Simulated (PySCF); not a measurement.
# ClFH₄Si₂: core binding energies at several levels of theory

Aim: compute the core binding energies of ClFH₄Si₂ (`F[SiH2][SiH2]Cl`) at several levels, and see how far they spread and what each costs.

Programs: PySCF 2.14.0, with density-fitted response routines of our own. Each step states its level of theory. These are calculated values for one molecule in the gas phase, unless marked as measured. Atoms count from 0, in the outputs and in this text.

### 1 Starting geometry

8 atoms, charge 0, multiplicity 1; geometry from: GFN2-xTB. The atoms were then displaced at random by about 0.01 Å, so the start is not that level's minimum.

Bonds of the start (Å): F0–Si1 1.62, Si1–Si2 2.29, Si2–Cl3 2.06, Si1–H4 1.45, Si1–H5 1.47, Si2–H6 1.47, Si2–H7 1.48.

### 2 Geometry optimisation at PBE0-D3(BJ)/def2-SVP

The job: settings as JSON, then the geometry in Å.

```
{"job": {"xc": "PBE0", "basis": "def2-SVP", "d3": "d3bj", "grid": 1, "shake": 0.01, "kind": "geom"}, "charge": 0, "multiplicity": 1}
F     -1.715860    -1.274400    -0.675300
Si    -1.164450     0.014540     0.133960
Si     1.108100    -0.047110    -0.166530
Cl     2.000170     1.519870     0.824920
H     -1.659780    -0.210760     1.479990
H     -1.873850     1.151890    -0.461510
H      1.572530     0.072990    -1.552870
H      1.788280    -1.246150     0.364870
```

Started as:

```console
$ OMP_NUM_THREADS=1 python probes_run.py task.json out
```

One launch serves the whole session: the jobs run in the order shown.

The program printed:

```text
step   0  E = -1140.62125705  max force = 0.017902
step   1  E = -1140.62756467  max force = 0.003842
step   2  E = -1140.62779793  max force = 0.001324
step   3  E = -1140.62784715  max force = 0.000411
step   4  E = -1140.62790321  max force = 0.000698
step   5  E = -1140.62792963  max force = 0.000773
step   6  E = -1140.62794213  max force = 0.000351
optimisation converged
```

Run time: 25 s. Hardware: 1 thread of Arm Neoverse N1, shared host; peak memory 0.36 GiB.

Along the way:

```
step  energy from step 0 (eV)  largest force component (eV/Å)
   0                   0.0000                          0.9206
   1                  -0.1716                          0.1976
   2                  -0.1780                          0.0681
   3                  -0.1793                          0.0211
   4                  -0.1809                          0.0359
   5                  -0.1816                          0.0397
   6                  -0.1819                          0.0180
```

Close pairs (by a distance rule), those that changed most:

```
   bond  before (Å)  after (Å)  change (Å)
Si1–Si2       2.293      2.341      +0.048
 Si1–H4       1.452      1.491      +0.039
 Si2–H6       1.467      1.491      +0.024
 Si1–H5       1.467      1.491      +0.024
Si2–Cl3       2.058      2.081      +0.023
 Si2–H7       1.477      1.491      +0.014
 F0–Si1       1.619      1.632      +0.013
```

The final coordinates are the input of the step that follows.

```
                         at the end point                value
  point group (found at 0.08 Å tolerance)                   Cs
rotational constants (GHz, main isotopes)  9.447, 1.365, 1.227
                        dipole moment (D)                 0.10
```

### 3 Core holes by ΔSCF: SCAN, X2C

The job: settings as JSON, then the geometry in Å.

```
{"job": {"kind": "xps"}, "charge": 0, "multiplicity": 1}
F     -1.824949    -1.297621    -0.693316
Si    -1.172367    -0.032532     0.103917
Si     1.150564    -0.081875    -0.184278
Cl     1.852760     1.584747     0.845049
H     -1.523159    -0.146828     1.548554
H     -1.740804     1.226811    -0.455934
H      1.546340     0.035063    -1.617106
H      1.771491    -1.305397     0.399352
```

Level: delta-SCF UKS SCAN, pcX-2 on the ionised atom, pcseg-1 elsewhere, spin-free X2C.

The program printed:

```text
ground state, core basis on atom 0 (F), 119 functions
  cycle   1  E = -1143.92517056  |g| = 6.55e-01
  cycle   2  E = -1143.70358207  |g| = 1.37e+00
  cycle   3  E = -1143.99343758  |g| = 8.87e-02
  cycle   4  E = -1143.99493188  |g| = 4.77e-02
  cycle   5  E = -1143.99561823  |g| = 8.76e-03
  cycle   6  E = -1143.99563670  |g| = 2.78e-03
  cycle   7  E = -1143.99563779  |g| = 5.80e-04
  cycle   8  E = -1143.99563874  |g| = 1.05e-04
  E(ground) = -1144.05989901 Eh
hole in F 1s of atom 0
  cycle   1  E = -1117.64428194  |g| = 2.58e+00
  cycle   2  E = -1117.37437944  |g| = 2.19e+00
  cycle   3  E = -1118.43868773  |g| = 4.13e-01
  cycle   4  E = -1118.46488192  |g| = 3.18e-01
  cycle   5  E = -1118.53990216  |g| = 5.80e-02
  cycle   6  E = -1118.54192449  |g| = 2.34e-02
  cycle   7  E = -1118.54230100  |g| = 2.85e-03
  cycle   8  E = -1118.54230616  |g| = 7.91e-04
  cycle   9  E = -1118.54230638  |g| = 2.11e-04
  E(ion) = -1118.61232054 Eh   <S^2> = 0.7567   hole on atom = 1.000   binding energy = 692.464 eV
ground state, core basis on atom 1 (Si), 130 functions
  cycle   1  E = -1144.04808474  |g| = 3.04e-01
  cycle   2  E = -1144.04495856  |g| = 1.77e-01
  cycle   3  E = -1144.04506917  |g| = 1.70e-01
  cycle   4  E = -1144.04967206  |g| = 1.19e-02
  cycle   5  E = -1144.04969463  |g| = 1.59e-03
  cycle   6  E = -1144.04968947  |g| = 3.49e-04
  E(ground) = -1144.06974842 Eh
hole in Si 1s of atom 1
  cycle   1  E = -1075.07246894  |g| = 4.35e+00
  cycle   2  E = -1073.43668052  |g| = 2.50e+00
  cycle   3  E = -1071.77855801  |g| = 2.02e+00
  cycle   4  E = -1075.78272091  |g| = 9.19e-01
  cycle   5  E = -1076.08103841  |g| = 3.67e-01
  cycle   6  E = -1076.12684722  |g| = 5.84e-02
  cycle   7  E = -1076.12868372  |g| = 2.34e-02
  cycle   8  E = -1076.12891993  |g| = 9.20e-03
  cycle   9  E = -1076.12897123  |g| = 2.49e-03
  cycle  10  E = -1076.12897323  |g| = 4.98e-04
  E(ion) = -1076.15733258 Eh   <S^2> = 0.7524   hole on atom = 1.000   binding energy = 1847.991 eV
hole in Si 2p of atom 1
  cycle   1  E = -1139.73342755  |g| = 1.23e+00
  cycle   2  E = -1138.01013787  |g| = 1.61e+00
  cycle   3  E = -1139.75386801  |g| = 6.12e-01
  cycle   4  E = -1140.04066725  |g| = 1.47e-01
  cycle   5  E = -1140.04171432  |g| = 1.86e-01
  cycle   6  E = -1140.05392576  |g| = 2.48e-02
  cycle   7  E = -1140.05416285  |g| = 1.08e-02
  cycle   8  E = -1140.05424885  |g| = 2.35e-03
  cycle   9  E = -1140.05425046  |g| = 7.73e-04
  cycle  10  E = -1140.05425173  |g| = 1.94e-04
  E(ion) = -1140.08540927 Eh   <S^2> = 0.7514   hole on atom = 1.002   binding energy = 108.419 eV
  2p3/2 = 108.153 eV   2p1/2 = 108.780 eV
ground state, core basis on atom 2 (Si), 130 functions
  cycle   1  E = -1144.04380849  |g| = 2.88e-01
  cycle   2  E = -1144.04381553  |g| = 4.54e-02
  cycle   3  E = -1144.04354133  |g| = 5.55e-02
  cycle   4  E = -1144.04411433  |g| = 1.24e-02
  cycle   5  E = -1144.04413880  |g| = 2.27e-03
  cycle   6  E = -1144.04414008  |g| = 3.02e-04
  E(ground) = -1144.06416607 Eh
hole in Si 1s of atom 2
  cycle   1  E = -1075.07037932  |g| = 4.35e+00
  cycle   2  E = -1074.95865107  |g| = 2.24e+00
  cycle   3  E = -1075.54304710  |g| = 9.35e-01
  cycle   4  E = -1076.05395398  |g| = 3.77e-01
  cycle   5  E = -1076.13078875  |g| = 1.21e-01
  cycle   6  E = -1076.13531800  |g| = 6.47e-02
  cycle   7  E = -1076.13657668  |g| = 1.96e-02
  cycle   8  E = -1076.13680247  |g| = 4.35e-03
  cycle   9  E = -1076.13681619  |g| = 1.24e-03
  cycle  10  E = -1076.13681870  |g| = 3.03e-04
  E(ion) = -1076.16254554 Eh   <S^2> = 0.7526   hole on atom = 1.000   binding energy = 1847.697 eV
hole in Si 2p of atom 2
  cycle   1  E = -1139.72934801  |g| = 1.23e+00
  cycle   2  E = -1139.42020225  |g| = 1.25e+00
  cycle   3  E = -1139.96400858  |g| = 3.77e-01
  cycle   4  E = -1140.05279532  |g| = 1.12e-01
  cycle   5  E = -1140.05895267  |g| = 4.82e-02
  cycle   6  E = -1140.05986026  |g| = 1.73e-02
  cycle   7  E = -1140.05996969  |g| = 4.74e-03
  cycle   8  E = -1140.05998345  |g| = 1.10e-03
  cycle   9  E = -1140.05998496  |g| = 2.56e-04
  E(ion) = -1140.08899158 Eh   <S^2> = 0.7521   hole on atom = 1.002   binding energy = 108.170 eV
  2p3/2 = 107.902 eV   2p1/2 = 108.529 eV
ground state, core basis on atom 3 (Cl), 130 functions
  cycle   1  E = -1144.13487591  |g| = 4.85e-01
  cycle   2  E = -1144.13498517  |g| = 4.75e-02
  cycle   3  E = -1144.13490063  |g| = 4.01e-02
  cycle   4  E = -1144.13527070  |g| = 1.00e-02
  cycle   5  E = -1144.13528819  |g| = 3.60e-03
  cycle   6  E = -1144.13529158  |g| = 4.19e-04
  E(ground) = -1144.18032187 Eh
hole in Cl 1s of atom 3
  cycle   1  E = -1038.92702728  |g| = 5.47e+00
  cycle   2  E = -1039.46843557  |g| = 2.12e+00
  cycle   3  E = -1039.94724917  |g| = 7.10e-01
  cycle   4  E = -1040.12893368  |g| = 3.38e-01
  cycle   5  E = -1040.16238092  |g| = 1.70e-01
  cycle   6  E = -1040.17205739  |g| = 2.15e-02
  cycle   7  E = -1040.17220128  |g| = 9.45e-03
  cycle   8  E = -1040.17225477  |g| = 2.74e-03
  cycle   9  E = -1040.17225756  |g| = 5.91e-04
  cycle  10  E = -1040.17225844  |g| = 9.07e-05
  E(ion) = -1040.22509186 Eh   <S^2> = 0.7520   hole on atom = 1.000   binding energy = 2828.766 eV
hole in Cl 2p of atom 3
  cycle   1  E = -1136.06383014  |g| = 1.70e+00
  cycle   2  E = -1136.11124987  |g| = 1.22e+00
  cycle   3  E = -1136.49832406  |g| = 2.48e-01
  cycle   4  E = -1136.51533853  |g| = 1.99e-01
  cycle   5  E = -1136.52777374  |g| = 5.15e-02
  cycle   6  E = -1136.52893865  |g| = 6.94e-03
  cycle   7  E = -1136.52896915  |g| = 2.01e-03
  cycle   8  E = -1136.52897119  |g| = 4.22e-04
  E(ion) = -1136.58228257 Eh   <S^2> = 0.7518   hole on atom = 1.001   binding energy = 206.753 eV
  2p3/2 = 206.169 eV   2p1/2 = 207.823 eV
```

It took 30 s on 1 thread of Arm Neoverse N1, shared host; peak memory 0.43 GiB.

The holes in one table. −ε is the ground-state orbital energy:

```
       hole  stands for                    environment  ΔSCF (eV; 2p as the shell's mean)  −ε (eV)   ⟨S²⟩
  F1s on F0          F0          fluorine bonded to Si                             692.46    666.6  0.757
Si1s on Si1         Si1   silicon bonded to F, Si, 2 H                            1847.99   1794.8  0.752
Si2p on Si1         Si1   silicon bonded to F, Si, 2 H                             108.36     97.5  0.751
Si1s on Si2         Si2  silicon bonded to Cl, Si, 2 H                            1847.70   1794.7  0.753
Si2p on Si2         Si2  silicon bonded to Cl, Si, 2 H                             108.11     97.4  0.752
Cl1s on Cl3         Cl3          chlorine bonded to Si                            2828.77   2763.8  0.752
Cl2p on Cl3         Cl3          chlorine bonded to Si                             206.72    193.6  0.752
```

With the spin-orbit splitting: Si1 2p3/2 108.15, 2p1/2 108.78 eV; Si2 2p3/2 107.90, 2p1/2 108.53 eV; Cl3 2p3/2 206.17, 2p1/2 207.82 eV. The table gives each 2p level as the mean over the whole 2p shell (two parts 2p3/2, one part 2p1/2), which differs a little from the single hole in the log.

### 4 Core holes by ΔSCF: B3LYP, X2C

Same as in step 3 but for these lines:

```diff
@@ -1,2 +1,2 @@
-{"job": {"kind": "xps"}, "charge": 0, "multiplicity": 1}
+{"job": {"kind": "xps", "xc": "B3LYP"}, "charge": 0, "multiplicity": 1}
 F     -1.824949    -1.297621    -0.693316
```

Method: delta-SCF UKS B3LYP, pcX-2 on the ionised atom, pcseg-1 elsewhere, spin-free X2C.

The program printed:

```text
ground state, core basis on atom 0 (F), 119 functions
  cycle   1  E = -1143.97145564  |g| = 6.33e-01
  cycle   2  E = -1143.82902109  |g| = 1.16e+00
  cycle   3  E = -1144.04178961  |g| = 6.97e-02
  cycle   4  E = -1144.04282497  |g| = 3.25e-02
  cycle   5  E = -1144.04314399  |g| = 3.79e-03
  cycle   6  E = -1144.04314876  |g| = 8.45e-04
  cycle   7  E = -1144.04314945  |g| = 1.48e-04
  E(ground) = -1144.04282907 Eh
hole in F 1s of atom 0
  cycle   1  E = -1117.70295940  |g| = 2.60e+00
  cycle   2  E = -1117.70999072  |g| = 2.10e+00
  cycle   3  E = -1118.58145623  |g| = 2.68e-01
  cycle   4  E = -1118.59566105  |g| = 1.31e-01
  cycle   5  E = -1118.60742631  |g| = 2.10e-02
  cycle   6  E = -1118.60768261  |g| = 6.71e-03
  cycle   7  E = -1118.60771420  |g| = 8.45e-04
  cycle   8  E = -1118.60771347  |g| = 2.16e-04
  E(ion) = -1118.60734572 Eh   <S^2> = 0.7545   hole on atom = 1.000   binding energy = 692.135 eV
ground state, core basis on atom 1 (Si), 130 functions
  cycle   1  E = -1144.06241141  |g| = 1.76e-01
  cycle   2  E = -1144.06169427  |g| = 1.01e-01
  cycle   3  E = -1144.06231130  |g| = 7.48e-02
  cycle   4  E = -1144.06319163  |g| = 8.48e-03
  cycle   5  E = -1144.06320106  |g| = 7.27e-04
  cycle   6  E = -1144.06320182  |g| = 1.26e-04
  E(ground) = -1144.06286368 Eh
hole in Si 1s of atom 1
  cycle   1  E = -1075.12612547  |g| = 4.39e+00
  cycle   2  E = -1073.69385854  |g| = 2.43e+00
  cycle   3  E = -1072.99157289  |g| = 1.93e+00
  cycle   4  E = -1075.98518206  |g| = 7.18e-01
  cycle   5  E = -1076.13788169  |g| = 4.33e-01
  cycle   6  E = -1076.19947992  |g| = 4.49e-02
  cycle   7  E = -1076.20075593  |g| = 1.86e-02
  cycle   8  E = -1076.20093059  |g| = 6.24e-03
  cycle   9  E = -1076.20095462  |g| = 1.03e-03
  cycle  10  E = -1076.20095502  |g| = 3.00e-04
  E(ion) = -1076.20062256 Eh   <S^2> = 0.7518   hole on atom = 1.000   binding energy = 1846.626 eV
hole in Si 2p of atom 1
  cycle   1  E = -1139.75669940  |g| = 1.22e+00
  cycle   2  E = -1139.68632769  |g| = 1.05e+00
  cycle   3  E = -1140.04335384  |g| = 2.71e-01
  cycle   4  E = -1140.07663668  |g| = 1.10e-01
  cycle   5  E = -1140.08022973  |g| = 4.06e-02
  cycle   6  E = -1140.08098253  |g| = 9.41e-03
  cycle   7  E = -1140.08103500  |g| = 1.44e-03
  cycle   8  E = -1140.08103428  |g| = 4.90e-04
  E(ion) = -1140.08067683 Eh   <S^2> = 0.7517   hole on atom = 1.002   binding energy = 108.361 eV
  2p3/2 = 108.098 eV   2p1/2 = 108.720 eV
ground state, core basis on atom 2 (Si), 130 functions
  cycle   1  E = -1144.05689301  |g| = 1.64e-01
  cycle   2  E = -1144.05692129  |g| = 4.18e-02
  cycle   3  E = -1144.05691347  |g| = 3.74e-02
  cycle   4  E = -1144.05717108  |g| = 8.75e-03
  cycle   5  E = -1144.05718168  |g| = 1.37e-03
  cycle   6  E = -1144.05718210  |g| = 1.51e-04
  E(ground) = -1144.05701809 Eh
hole in Si 1s of atom 2
  cycle   1  E = -1075.12177567  |g| = 4.39e+00
  cycle   2  E = -1075.25155849  |g| = 2.12e+00
  cycle   3  E = -1075.83579254  |g| = 7.76e-01
  cycle   4  E = -1076.14815199  |g| = 3.15e-01
  cycle   5  E = -1076.20551088  |g| = 7.23e-02
  cycle   6  E = -1076.20748830  |g| = 3.22e-02
  cycle   7  E = -1076.20781259  |g| = 9.34e-03
  cycle   8  E = -1076.20785782  |g| = 1.41e-03
  cycle   9  E = -1076.20785933  |g| = 2.11e-04
  E(ion) = -1076.20766749 Eh   <S^2> = 0.7519   hole on atom = 1.000   binding energy = 1846.275 eV
hole in Si 2p of atom 2
  cycle   1  E = -1139.75059944  |g| = 1.23e+00
  cycle   2  E = -1139.61212941  |g| = 1.12e+00
  cycle   3  E = -1140.03324609  |g| = 2.83e-01
  cycle   4  E = -1140.08173133  |g| = 8.21e-02
  cycle   5  E = -1140.08525979  |g| = 2.89e-02
  cycle   6  E = -1140.08560647  |g| = 8.16e-03
  cycle   7  E = -1140.08563318  |g| = 1.38e-03
  cycle   8  E = -1140.08563507  |g| = 4.57e-04
  E(ion) = -1140.08542502 Eh   <S^2> = 0.7526   hole on atom = 1.002   binding energy = 108.073 eV
  2p3/2 = 107.802 eV   2p1/2 = 108.425 eV
ground state, core basis on atom 3 (Cl), 130 functions
  cycle   1  E = -1144.17483357  |g| = 2.63e-01
  cycle   2  E = -1144.17498633  |g| = 4.12e-02
  cycle   3  E = -1144.17504564  |g| = 2.44e-02
  cycle   4  E = -1144.17515822  |g| = 4.92e-03
  cycle   5  E = -1144.17516167  |g| = 1.72e-03
  cycle   6  E = -1144.17516362  |g| = 8.05e-05
  E(ground) = -1144.17496014 Eh
hole in Cl 1s of atom 3
  cycle   1  E = -1039.06130143  |g| = 5.52e+00
  cycle   2  E = -1039.70465237  |g| = 2.07e+00
  cycle   3  E = -1040.19493573  |g| = 5.60e-01
  cycle   4  E = -1040.29676644  |g| = 1.82e-01
  cycle   5  E = -1040.30770910  |g| = 8.94e-02
  cycle   6  E = -1040.31028473  |g| = 6.71e-03
  cycle   7  E = -1040.31030769  |g| = 2.58e-03
  cycle   8  E = -1040.31031100  |g| = 3.50e-04
  E(ion) = -1040.31006340 Eh   <S^2> = 0.7512   hole on atom = 1.000   binding energy = 2826.308 eV
hole in Cl 2p of atom 3
  cycle   1  E = -1136.12757313  |g| = 1.66e+00
  cycle   2  E = -1136.26199869  |g| = 1.15e+00
  cycle   3  E = -1136.58276427  |g| = 1.26e-01
  cycle   4  E = -1136.58717005  |g| = 1.01e-01
  cycle   5  E = -1136.59052036  |g| = 2.67e-02
  cycle   6  E = -1136.59081294  |g| = 1.99e-03
  cycle   7  E = -1136.59081549  |g| = 4.06e-04
  E(ion) = -1136.59057241 Eh   <S^2> = 0.7520   hole on atom = 1.001   binding energy = 206.382 eV
  2p3/2 = 205.735 eV   2p1/2 = 207.385 eV
```

Run time: 41 s. Hardware: 1 thread of Arm Neoverse N1, shared host; peak memory 0.47 GiB.

The holes in one table. −ε is the ground-state orbital energy:

```
       hole  stands for                    environment  ΔSCF (eV; 2p as the shell's mean)  −ε (eV)   ⟨S²⟩
  F1s on F0          F0          fluorine bonded to Si                             692.13    672.1  0.755
Si1s on Si1         Si1   silicon bonded to F, Si, 2 H                            1846.63   1804.2  0.752
Si2p on Si1         Si1   silicon bonded to F, Si, 2 H                             108.31    100.0  0.752
Si1s on Si2         Si2  silicon bonded to Cl, Si, 2 H                            1846.27   1804.2  0.752
Si2p on Si2         Si2  silicon bonded to Cl, Si, 2 H                             108.01    100.0  0.753
Cl1s on Cl3         Cl3          chlorine bonded to Si                            2826.31   2772.2  0.751
Cl2p on Cl3         Cl3          chlorine bonded to Si                             206.28    196.3  0.752
```

With the spin-orbit splitting: Si1 2p3/2 108.10, 2p1/2 108.72 eV; Si2 2p3/2 107.80, 2p1/2 108.42 eV; Cl3 2p3/2 205.73, 2p1/2 207.39 eV. The table gives each 2p level as the mean over the whole 2p shell (two parts 2p3/2, one part 2p1/2), which differs a little from the single hole in the log.

(Part 1 of 4 ends here.)
